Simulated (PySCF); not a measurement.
# GaSiNH8 (SMILES [SiH3][NH2+][GaH3-]) at 3 levels

Aim: a comparison of 3 runs (MP2/ccECP-cc-pVDZ, MP2/ccECP-aug-cc-pVDZ, MP2/ccECP-cc-pVTZ) of GaSiNH8. Input form: a Python script.

Program for the calculation: PySCF 2.14.0.

## (1) The system as given

GaSiNH8 has 11 atoms, charge 0, and is taken as a singlet. As SMILES, `[SiH3][NH2+][GaH3-]`. The shape is that of a PBE0-D4/def2-TZVP optimisation.

Bond lengths: Si1–N2 1.778 Å, N2–Ga3 2.180 Å, Si1–H4 1.486 Å, Si1–H5 1.478 Å, Si1–H6 1.478 Å, N2–H7 1.015 Å, N2–H8 1.015 Å, Ga3–H9 1.581 Å, Ga3–H10 1.581 Å, Ga3–H11 1.581 Å. Some angles: Si1–N2–Ga3 113.0°, Si1–N2–H7 113.3°, Si1–N2–H8 113.3°, Ga3–N2–H7 104.7°, Ga3–N2–H8 104.7°, N2–Si1–H4 110.4°, N2–Si1–H5 106.8°, N2–Si1–H6 106.8°, N2–Ga3–H9 98.2°, N2–Ga3–H10 98.2°.

## (2) The energy at MP2/ccECP-cc-pVDZ (core potential) (run 1)

input.xyz

```xyz
11
GaH8NSi
Si    -1.050300     1.017600    -0.572700
N     -0.514700    -0.599800    -0.064300
Ga     1.539000    -0.626600     0.665300
H     -2.455700     0.971300    -1.054300
H     -0.151500     1.440400    -1.666600
H     -0.947800     1.893200     0.613100
H     -1.063300    -0.983800     0.698400
H     -0.529900    -1.282800    -0.815000
H      1.363100     0.381600     1.869800
H      2.249800    -0.097500    -0.643700
H      1.626700    -2.170800     0.990600
```

calc.py

```python
# [SiH3][NH2+][GaH3-]
from pyscf import gto, scf, mp

system = gto.Mole()
system.atom = 'input.xyz'
system.ecp = 'ccecp'
system.verbose = 3
system.basis = 'ccecp-cc-pvdz'
system.max_memory = 1860
system.build()

calc0 = scf.RHF(system)
calc0.conv_tol = 1e-10
calc0.kernel()
if not calc0.converged:
    calc0 = calc0.newton().run(calc0.mo_coeff, calc0.mo_occ)

pt = mp.MP2(calc0).run()
e_final = pt.e_tot
print('E(%s) = %.9f' % ('MP2', e_final))
```

Launch:

```bash
OMP_NUM_THREADS=1 python calc.py
```

The log of the run:

```text
converged SCF energy = -20.1240499387558
E(RMP2) = -20.4894055740399  E_corr = -0.365355635284125
E(SCS-RMP2) = -20.5066480613197  E_corr = -0.382598122563907
E(MP2) = -20.489405574
```

Run time: 6.9 s. Hardware: 1 thread of Arm Neoverse V1, shared host; peak memory 0.17 GiB.

## (3) The energy at MP2/ccECP-aug-cc-pVDZ (core potential) (run 2)

input.py

```python
from pyscf import gto, scf, mp

system = gto.M(
    atom=[
    ('Si', (-1.050300, 1.017600, -0.572700)),
    ('N', (-0.514700, -0.599800, -0.064300)),
    ('Ga', (1.539000, -0.626600, 0.665300)),
    ('H', (-2.455700, 0.971300, -1.054300)),
    ('H', (-0.151500, 1.440400, -1.666600)),
    ('H', (-0.947800, 1.893200, 0.613100)),
    ('H', (-1.063300, -0.983800, 0.698400)),
    ('H', (-0.529900, -1.282800, -0.815000)),
    ('H', (1.363100, 0.381600, 1.869800)),
    ('H', (2.249800, -0.097500, -0.643700)),
    ('H', (1.626700, -2.170800, 0.990600)),
],
    ecp={'Si': 'ccecp', 'N': 'ccecp', 'Ga': 'ccecp', 'H': 'ccecp'},
    spin=0,
    basis='ccecp-aug-cc-pvdz',
    max_memory=1860,
    charge=0,
    verbose=3,
)

myscf = scf.RHF(system)
myscf.conv_tol = 1e-10
myscf.kernel()
if not myscf.converged:
    myscf = myscf.newton().run(myscf.mo_coeff, myscf.mo_occ)

pt = mp.MP2(myscf).run()
e_tot = pt.e_tot
print('Final energy', e_tot)
```

Launch:

```bash
OMP_NUM_THREADS=1 python input.py
```

The log of the run:

```text
converged SCF energy = -20.1417375769279
E(RMP2) = -20.5317608421555  E_corr = -0.390023265227573
E(SCS-RMP2) = -20.5498160911315  E_corr = -0.408078514203516
Final energy -20.531760842155517
```

Wall time 17 s (1 thread of Arm Neoverse V1, shared host); peak memory 0.56 GiB.

## (4) The energy at MP2/ccECP-cc-pVTZ (core potential) (run 3)

start.xyz

```xyz
11
GaH8NSi
Si    -1.050300     1.017600    -0.572700
N     -0.514700    -0.599800    -0.064300
Ga     1.539000    -0.626600     0.665300
H     -2.455700     0.971300    -1.054300
H     -0.151500     1.440400    -1.666600
H     -0.947800     1.893200     0.613100
H     -1.063300    -0.983800     0.698400
H     -0.529900    -1.282800    -0.815000
H      1.363100     0.381600     1.869800
H      2.249800    -0.097500    -0.643700
H      1.626700    -2.170800     0.990600
```

run.py

```python
from pyscf import gto, mp

molecule = gto.Mole()
molecule.atom = 'start.xyz'
molecule.basis = 'ccecp-cc-pvtz'
molecule.verbose = 3
molecule.spin = 0
molecule.ecp = 'ccecp'
molecule.max_memory = 1860
molecule.build()

myscf = molecule.RHF()
myscf.conv_tol = 1e-10
myscf.kernel()
if not myscf.converged:
    myscf = myscf.newton().run(myscf.mo_coeff, myscf.mo_occ)

pt = mp.MP2(myscf).run()
energy = pt.e_tot
print('E(%s) = %.9f' % ('MP2', energy))
```

Launch:

```bash
OMP_NUM_THREADS=1 python run.py
```

The log of the run:

```text
converged SCF energy = -20.1606355673103
E(RMP2) = -20.6194412575504  E_corr = -0.458805690240094
E(SCS-RMP2) = -20.6433652314445  E_corr = -0.482729664134195
E(MP2) = -20.619441258
```

Run time: 2 min. Hardware: 1 thread of Arm Neoverse V1, shared host; peak memory 3 GiB.

## (5) Overview of the runs

| run | level | energy (Eh) | dipole moment (D) of the reference | HOMO energy (eV) | LUMO energy (eV) | wall time |
| --- | --- | --- | --- | --- | --- | --- |
| 1 | MP2/ccECP-cc-pVDZ (core potential) | -20.489406 | 4.55 | -10.52 | 2.60 | 6.9 s |
| 2 | MP2/ccECP-aug-cc-pVDZ (core potential) | -20.531761 | 4.48 | -10.63 | 0.74 | 17 s |
| 3 | MP2/ccECP-cc-pVTZ (core potential) | -20.619441 | 4.52 | -10.63 | 1.76 | 2 min |

## (6) Summary of results

| quantity | value |
| --- | --- |
| run 3: total energy | -20.61944 Eh |
| run 3: dipole moment (Hartree–Fock density) | 4.52 D |
| run 3: HOMO energy (Hartree–Fock orbitals) | -10.63 eV |
| run 3: LUMO energy (Hartree–Fock orbitals) | 1.76 eV |
| run 3: HOMO–LUMO gap (Hartree–Fock orbitals) | 12.39 eV |
| run 3: correlation energy | -458.8 mEh |

**Reading.** Over the runs the total energy spans 3.538 eV. All runs together took 2.4 min, the longest 2 min.
